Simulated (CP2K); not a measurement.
# A workflow on C10H7I (1-iodonaphthalene), part 2 of 2

CP2K 2026.2. Earlier steps stand in the parts before.

## (3) A short trajectory at GFN2-xTB (LANGEVIN dynamics) (run 2)

File job.inp:

```
&GLOBAL
  PROJECT_NAME job
  RUN_TYPE MD
  PRINT_LEVEL LOW
  SEED 688
&END

&MOTION
  &MD
    ENSEMBLE LANGEVIN
    STEPS 50
    TIMESTEP 1
    TEMPERATURE 800
    &LANGEVIN
      GAMMA 0.01
    &END
  &END
  &PRINT
    &TRAJECTORY
      &EACH
        MD 1
      &END
    &END
    &FORCES ON
      &EACH
        MD 1
      &END
    &END
    &RESTART OFF
    &END
    &RESTART_HISTORY OFF
    &END
  &END
&END

&FORCE_EVAL
  METHOD QUICKSTEP
  &DFT
    &QS
      METHOD XTB
      EPS_DEFAULT 1.0E-10
      &XTB
        GFN_TYPE TBLITE
        &TBLITE
          METHOD GFN2
        &END
        CHECK_ATOMIC_CHARGES F
      &END
    &END
    &POISSON
      PERIODIC NONE
      POISSON_SOLVER ANALYTIC
    &END
    &SCF
      SCF_GUESS ATOMIC
      EPS_SCF 1.0E-07
      MAX_SCF 150
      ADDED_MOS 8
      &DIAGONALIZATION
        ALGORITHM STANDARD
      &END
      &MIXING
        METHOD DIRECT_P_MIXING
        ALPHA 0.4
      &END
      &SMEAR ON
        METHOD FERMI_DIRAC
        ELECTRONIC_TEMPERATURE [K] 300
      &END
    &END
    &PRINT
      &MOMENTS
        PERIODIC F
        REFERENCE COM
        MAX_MOMENT 1
      &END
      &MULLIKEN OFF
      &END
      &HIRSHFELD OFF
      &END
    &END
  &END
  &SUBSYS
    &CELL
      ABC 21.6 20.3 22.4
      PERIODIC NONE
    &END
    &COORD
      I     13.436162     7.986044    12.101782
      C     12.305680     9.427879    11.027297
      C     12.733095     9.750305     9.770076
      C     12.028970    10.694174     9.009327
      C     10.913984    11.293864     9.520561
      C     10.456048    10.977584    10.816136
      C      9.307015    11.591758    11.356719
      C      8.868649    11.286016    12.613836
      C      9.563733    10.346733    13.388631
      C     10.679371     9.731152    12.894605
      C     11.160819    10.021959    11.602864
      H     13.611777     9.283133     9.352399
      H     12.382427    10.935815     8.018378
      H     10.364666    12.021411     8.941187
      H      8.779851    12.313843    10.750128
      H      7.988211    11.763149    13.017594
      H      9.212013    10.110058    14.381643
      H     11.204668     9.009102    13.501697
    &END
    &TOPOLOGY
      &CENTER_COORDINATES
      &END
    &END
  &END
&END
```

Command:

```bash
$ OMP_NUM_THREADS=1 cp2k.psmp job.inp > job.out
```

Log:

```text
CP2K| version string:                                       CP2K version 2026.2
 CP2K| Input file name                                                   job.inp

 GLOBAL| Basis set file name                                           BASIS_SET
 GLOBAL| Potential file name                                           POTENTIAL
 GLOBAL| Coordinate file name                                      __STD_INPUT__
 GLOBAL| Method name                                                        CP2K
 GLOBAL| Project name                                                        job
 GLOBAL| Run type                                                             MD
 GLOBAL| FFT library                                                       FFTW3
 GLOBAL| Diagonalization library                                       ScaLAPACK
 GLOBAL| Global print level                                                  LOW
 GLOBAL| Total number of message passing processes                             1
 GLOBAL| Number of threads for this process                                    1
 GLOBAL| CPU model name                                 Intel(R) Xeon(R) 6975P-C

 GENERATE|  Preliminary Number of Bonds generated:                             0
 GENERATE|  Achieved consistency in connectivity generation.

                  #####   #####        #     #   #     #       #
                 #     # #     #      #    ##### #     #   # #####  ####
                 #     # #           #       #   ###   #       #   #    #
                 #     #  #####     #        #   #  #  #   #   #   ######
                 #   # #       #   #         #   #   # #   #   #   #
                 #    #  #     #  #          #   #  #  # # #   #    #   #
                  #### #  #####  #           #   ###   ##  #   #     ###

                                   GFN2-xTB
                                 Version 0.0

 TOTAL NUMBERS AND MAXIMUM NUMBERS

  Total number of            - Atomic kinds:                                   3
                             - Atoms:                                         18
                             - Shell sets:                                    30
                             - Shells:                                        30
                             - Primitive Cartesian functions:                112
                             - Cartesian basis functions:                     57
                             - Spherical basis functions:                     56

  Maximum angular momentum of the orbital basis functions:                     2

 SCF PARAMETERS         Density guess:                                    ATOMIC
                        --------------------------------------------------------
                        max_scf:                                             150
                        max_scf_history:                                       0
                        max_diis:                                              4
                        --------------------------------------------------------
                        eps_scf:                                        1.00E-07
                        eps_scf_history:                                0.00E+00
                        eps_diis:                                       1.00E-01
                        eps_eigval:                                     1.00E-05
                        --------------------------------------------------------
                        level_shift [a.u.]:                             0.000000
                        added MOs                                        29    0
                        --------------------------------------------------------
                        Mixing method:                           DIRECT_P_MIXING
                        --------------------------------------------------------
                        Smear method:                                FERMI_DIRAC
                        Electronic temperature [K]:                        300.0
                        Electronic temperature [a.u.]:                  9.50E-04
                        Accuracy threshold:                             1.00E-10
                        --------------------------------------------------------
                        No outer SCF

 LD| Parameters for Langevin dynamics
 LD| Gamma [1/fs]                                                      1.000E-02
 LD| Noisy Gamma [1/fs]                                                0.000E+00
 LD| Shadow Gamma [1/fs]                                               0.000E+00
 LD| Variance [a.u.]                                                   5.067E-05

 MD_PAR| Molecular dynamics protocol (MD input parameters)
 MD_PAR| Ensemble type                                                  LANGEVIN
 MD_PAR| Number of time steps                                                 50
 MD_PAR| Time step [fs]                                                 1.000000
 MD_PAR| Temperature [K]                                              800.000000
 MD_PAR| Temperature tolerance [K]                                      0.000000
 MD_PAR| Print MD information every                                    1 step(s)
 MD_PAR| File type   Print frequency [steps]                          File names
 MD_PAR| Coordinates          1                                    job-pos-1.xyz
 MD_PAR| Velocities           1                                    job-vel-1.xyz
 MD_PAR| Energies             1                                       job-1.ener
 MD_PAR| Dump                20                                    job-1.restart

[... 64 lines left out ...]
  Self-consistent dispersion energy:                           -0.02032691368833
[... 63 lines left out ...]
  Core Hamiltonian energy:                                    -29.26709454685945
[... 15 lines left out ...]
 TB_DIPOLE| Derivative [a.u.]      -0.00021863      -0.00002834      -0.00018899
[... 67 lines left out ...]
 TB_DIPOLE| Ref. Point [Bohr]      22.88314859      17.49440836      22.01220813
[... 66 lines left out ...]
  Total energy:                                               -28.75675571925689
[... 64 lines left out ...]
  Non-self consistent dispersion energy:                        0.00006745111129
[... 66 lines left out ...]
  Repulsive potential energy:                                   0.47720033681613
[... 47 lines left out ...]
  Step     Update method      Time    Convergence         Total energy    Change
[... 35 lines left out ...]
 TB_DIPOLE| Moment [a.u.]          -0.52095121       0.45083606      -0.22058248
[... 64 lines left out ...]
  Total energy (extrapolated to T->0):                        -28.74130542682145
[... 65 lines left out ...]
  Electronic entropic energy:                                  -0.00000000000000
[... 66 lines left out ...]
  Electrostatic energy:                                         0.01986209639820
[... 66 lines left out ...]
  *** SCF run converged in    17 steps ***
[... 16 lines left out ...]
 TB_DIPOLE| Moment [Debye]         -1.36001983       1.05522865      -0.58654073
[... 66 lines left out ...]
 TB_DIPOLE| Dipole type                                             non-periodic
[... 64 lines left out ...]
  Fermi energy:                                                -0.31106495902988
[... 65 lines left out ...]
  Self-consistent dispersion energy:                           -0.02036705441565
[... 66 lines left out ...]
  Core Hamiltonian energy:                                    -29.23709701422781
[... 15 lines left out ...]
 TB_DIPOLE| Derivative [a.u.]       0.00013030      -0.00027591       0.00010571
[... 67 lines left out ...]
 TB_DIPOLE| Ref. Point [Bohr]      22.87142820      17.50549307      22.00562705
[... 66 lines left out ...]
  Total energy:                                               -28.75023313174102
[... 69 lines left out ...]
  *** SCF run converged in    17 steps ***
[... 16 lines left out ...]
 TB_DIPOLE| Moment [Debye]         -1.41055737       1.35391950      -0.55757689
[... 66 lines left out ...]
 TB_DIPOLE| Dipole type                                             non-periodic
[... 64 lines left out ...]
  Fermi energy:                                                -0.31160116701904
[... 65 lines left out ...]
  Self-consistent dispersion energy:                           -0.02028004935754
[... 66 lines left out ...]
  Core Hamiltonian energy:                                    -29.21716037159874
[... 15 lines left out ...]
 TB_DIPOLE| Derivative [a.u.]       0.00010778      -0.00018741       0.00005895
[... 67 lines left out ...]
 TB_DIPOLE| Ref. Point [Bohr]      22.85373978      17.51674604      22.01619167
[... 66 lines left out ...]
  Total energy:                                               -28.75598716484333
[... 64 lines left out ...]
  Non-self consistent dispersion energy:                        0.00007419542964
[... 67 lines left out ...]
  Repulsive potential energy:                                   0.49116222865574
[... 47 lines left out ...]
  Step     Update method      Time    Convergence         Total energy    Change
[... 35 lines left out ...]
 TB_DIPOLE| Moment [a.u.]          -0.59456770       0.57849437      -0.27254984
[... 66 lines left out ...]
  Total energy (extrapolated to T->0):                        -28.74087721860248
[... 66 lines left out ...]
  Electronic entropic energy:                                  -0.00000000000000
[... 66 lines left out ...]
  Electrostatic energy:                                         0.01976747488380
[... 66 lines left out ...]
  *** SCF run converged in    17 steps ***
[... 16 lines left out ...]
 TB_DIPOLE| Moment [Debye]         -1.48771197       1.42117083      -0.69324239
[... 67 lines left out ...]
 TB_DIPOLE| Dipole type                                             non-periodic
[... 64 lines left out ...]
  Fermi energy:                                                -0.30886990900992
[... 66 lines left out ...]
  Self-consistent dispersion energy:                           -0.02034256113540
[... 67 lines left out ...]
  Core Hamiltonian energy:                                    -29.21844130853703
[... 15 lines left out ...]
 TB_DIPOLE| Derivative [a.u.]      -0.00010126       0.00012482       0.00007203
[... 3 lines left out ...]
 MD| ***************************************************************************
 MD| Step number                                                              49
 MD| Time [fs]                                                         49.000000
 MD| Conserved quantity [hartree]                            -0.287025538274E+02
 MD| ---------------------------------------------------------------------------
 MD|                                          Instantaneous             Averages
 MD| CPU time per MD step [s]                      0.055449             0.061601
 MD| Energy drift per atom [K]           0.337321497391E+03   0.142269693266E+03
 MD| Potential energy [hartree]         -0.287449787083E+02  -0.287508376891E+02
 MD| Kinetic energy [hartree]            0.424248808498E-01   0.372110185726E-01
 MD| Temperature [K]                             558.195909           489.595679
 MD| ***************************************************************************
 MD| Estimated peak process memory after this step [MiB]                     193

 --------------------------
 MD STEP:           50 / 50
 --------------------------

 Extrapolation method: ASPC

 Number of electrons:                                                         54
 Number of occupied orbitals:                                                 27
 Number of molecular orbitals:                                                56

 Number of orbital functions:                                                 56
 Number of independent orbital functions:                                     56

 SCF WAVEFUNCTION OPTIMIZATION

  Step     Update method      Time    Convergence         Total energy    Change
  ------------------------------------------------------------------------------
     1 TBLite/Diag 0.40E+00    0.0     0.02081782       -28.7454659203 -2.87E+01
     2 TBLite/Diag 0.40E+00    0.0     0.00449977       -28.7454768639 -1.09E-05
     3 TBLite/Diag 0.40E+00    0.0     0.00781637       -28.7453999838  7.69E-05
     4 TBLite/Diag 0.40E+00    0.0     0.00656057       -28.7454930851 -9.31E-05
     5 TBLite/Diag 0.40E+00    0.0     0.00114024       -28.7454952039 -2.12E-06
     6 TBLite/Diag 0.40E+00    0.0     0.00042346       -28.7454954371 -2.33E-07
     7 TBLite/Diag 0.40E+00    0.0     0.00018893       -28.7454955381 -1.01E-07
     8 TBLite/Diag 0.40E+00    0.0     0.00008729       -28.7454955496 -1.15E-08
     9 TBLite/Diag 0.40E+00    0.0     0.00002962       -28.7454955517 -2.08E-09
    10 TBLite/Diag 0.40E+00    0.0     0.00002052       -28.7454955537 -1.98E-09
    11 TBLite/Diag 0.40E+00    0.0     0.00000548       -28.7454955538 -1.46E-10
    12 TBLite/Diag 0.40E+00    0.0     0.00000348       -28.7454955538 -1.83E-11
    13 TBLite/Diag 0.40E+00    0.0     0.00000144       -28.7454955538 -5.41E-12
    14 TBLite/Diag 0.40E+00    0.0     0.00000113       -28.7454955538 -2.91E-13
    15 TBLite/Diag 0.40E+00    0.0     0.00000084       -28.7454955538 -2.01E-12
    16 TBLite/Diag 0.40E+00    0.0     0.00000015       -28.7454955538  2.49E-14
    17 TBLite/Diag 0.40E+00    0.0     0.00000011       -28.7454955538 -3.55E-14
    18 TBLite/Diag 0.40E+00    0.0     0.00000001       -28.7454955538 -1.07E-14

  *** SCF run converged in    18 steps ***

  Core Hamiltonian energy:                                    -29.22573907322250
  Repulsive potential energy:                                   0.47913070742489
  Electrostatic energy:                                         0.02135987453198
  Self-consistent dispersion energy:                           -0.02032262841851
  Non-self consistent dispersion energy:                        0.00007556584432
  Correction for halogen bonding:                               0.00000000000000
  Electronic entropic energy:                                  -0.00000000000000
  Fermi energy:                                                -0.30935012025740

  Total energy:                                               -28.74549555383982
  Total energy (extrapolated to T->0):                        -28.74549555383982

 TB_DIPOLE| Dipole type                                             non-periodic
 TB_DIPOLE| Ref. Point [Bohr]      22.82565612      17.54659073      22.01556515
 TB_DIPOLE| Moment [a.u.]          -0.60207524       0.58542796      -0.34093975
 TB_DIPOLE| Moment [Debye]         -1.53032247       1.48800930      -0.86658233
 TB_DIPOLE| Derivative [a.u.]      -0.00006528       0.00016287       0.00001108

 ENERGY| Total FORCE_EVAL ( QS ) energy [hartree]            -28.745495553839817

 MD| ***************************************************************************
 MD| Step number                                                              50
 MD| Time [fs]                                                         50.000000
 MD| Conserved quantity [hartree]                            -0.287052097423E+02
 MD| ---------------------------------------------------------------------------
 MD|                                          Instantaneous             Averages
 MD| CPU time per MD step [s]                      0.057654             0.061522
 MD| Energy drift per atom [K]           0.290728687620E+03   0.145238873154E+03
 MD| Potential energy [hartree]         -0.287454955538E+02  -0.287507308464E+02
 MD| Kinetic energy [hartree]            0.402858115433E-01   0.372725144320E-01
 MD| Temperature [K]                             530.051581           490.404797
 MD| ***************************************************************************
 MD| Estimated peak process memory after this step [MiB]                     193

 MEMORY| Estimated peak process memory [MiB]                                 193

 -------------------------------------------------------------------------------
 -                                                                             -
 -                                T I M I N G                                  -
 -                                                                             -
 -------------------------------------------------------------------------------
 SUBROUTINE                       CALLS  ASD         SELF TIME        TOTAL TIME
                                MAXIMUM       AVERAGE  MAXIMUM  AVERAGE  MAXIMUM
 CP2K                                 1  1.0    0.003    0.003    3.088    3.088
 qs_mol_dyn_low                       1  2.0    0.004    0.004    3.080    3.080
 qs_forces                           51  4.0    0.003    0.003    2.981    2.981
 velocity_verlet                     50  3.0    0.007    0.007    2.931    2.931
 qs_energies                         51  5.0    0.003    0.003    2.680    2.680
 scf_env_do_scf                      51  6.0    0.002    0.002    2.275    2.275
 scf_env_do_scf_inner_loop          853  7.0    0.270    0.270    2.270    2.270
 qs_scf_new_mos                     853  8.0    0.008    0.008    1.439    1.439
 cp_dbcsr_plus_fm_fm_t              955  9.9    0.008    0.008    0.646    0.646
 calculate_dm_sparse                904  9.0    0.004    0.004    0.618    0.618
 rebuild_ks_matrix                  904  8.8    0.001    0.001    0.567    0.567
 build_tblite_ks_matrix             904  9.8    0.548    0.548    0.566    0.566
 dbcsr_multiply_generic            1195 11.0    0.028    0.028    0.548    0.548
 qs_ks_update_qs_env                853  8.0    0.002    0.002    0.465    0.465
 copy_dbcsr_to_fm                  1947  9.5    0.014    0.014    0.375    0.375
 -------------------------------------------------------------------------------

 -------------------------------------------------------------------------------
```

Wall time 4.2 s (1 thread of Intel Xeon 6975P-C (Granite Rapids), shared host); peak memory 0.19 GiB.

Step by step:

```
step  potential energy change (eV)  largest force (eV/Å)  temperature (K)
   0                        0.0000                0.0096              800
   3                        0.7028                4.3005              494
   6                        1.0657                4.2640              344
   9                        1.0417                3.6349              364
  12                        0.6455                2.5726              588
  15                        0.8930                4.4463              412
  18                        0.9394                3.9745              397
  21                        0.7920                4.1359              489
  24                        0.6661                2.8496              566
  27                        0.6998                3.8004              521
  30                        1.0414                3.0699              448
  33                        0.7650                3.6540              580
  36                        0.8684                3.6704              514
  39                        0.7565                2.7395              594
  42                        1.1349                6.6322              460
  45                        1.0820                3.9438              478
  48                        1.0553                2.8235              497
  50                        1.0093                3.2556              530
```

## (4) Summary of results

This closing draws on all 2 parts.

```
                                                  quantity         value
                  run 1, GFN2-xTB: total energy at the end  -28.78258 Eh
run 1, GFN2-xTB: dipole moment (from atomic charges alone)        2.16 D
       run 2, GFN2-xTB: potential energy of the last frame  -28.74550 Eh
```

**Reading.** The dipole (run 1, GFN2-xTB) comes from point charges on the atoms alone, without atomic dipoles, so it is partial. The optimisation (run 1, GFN2-xTB) took 1 steps and changed the energy by -0.000 eV. The run spans only 50 fs, so it is not equilibrated: the temperature averages 513 K over its second half, against 800 K at the start, as kinetic energy flows into the vibrations of a start near a minimum.
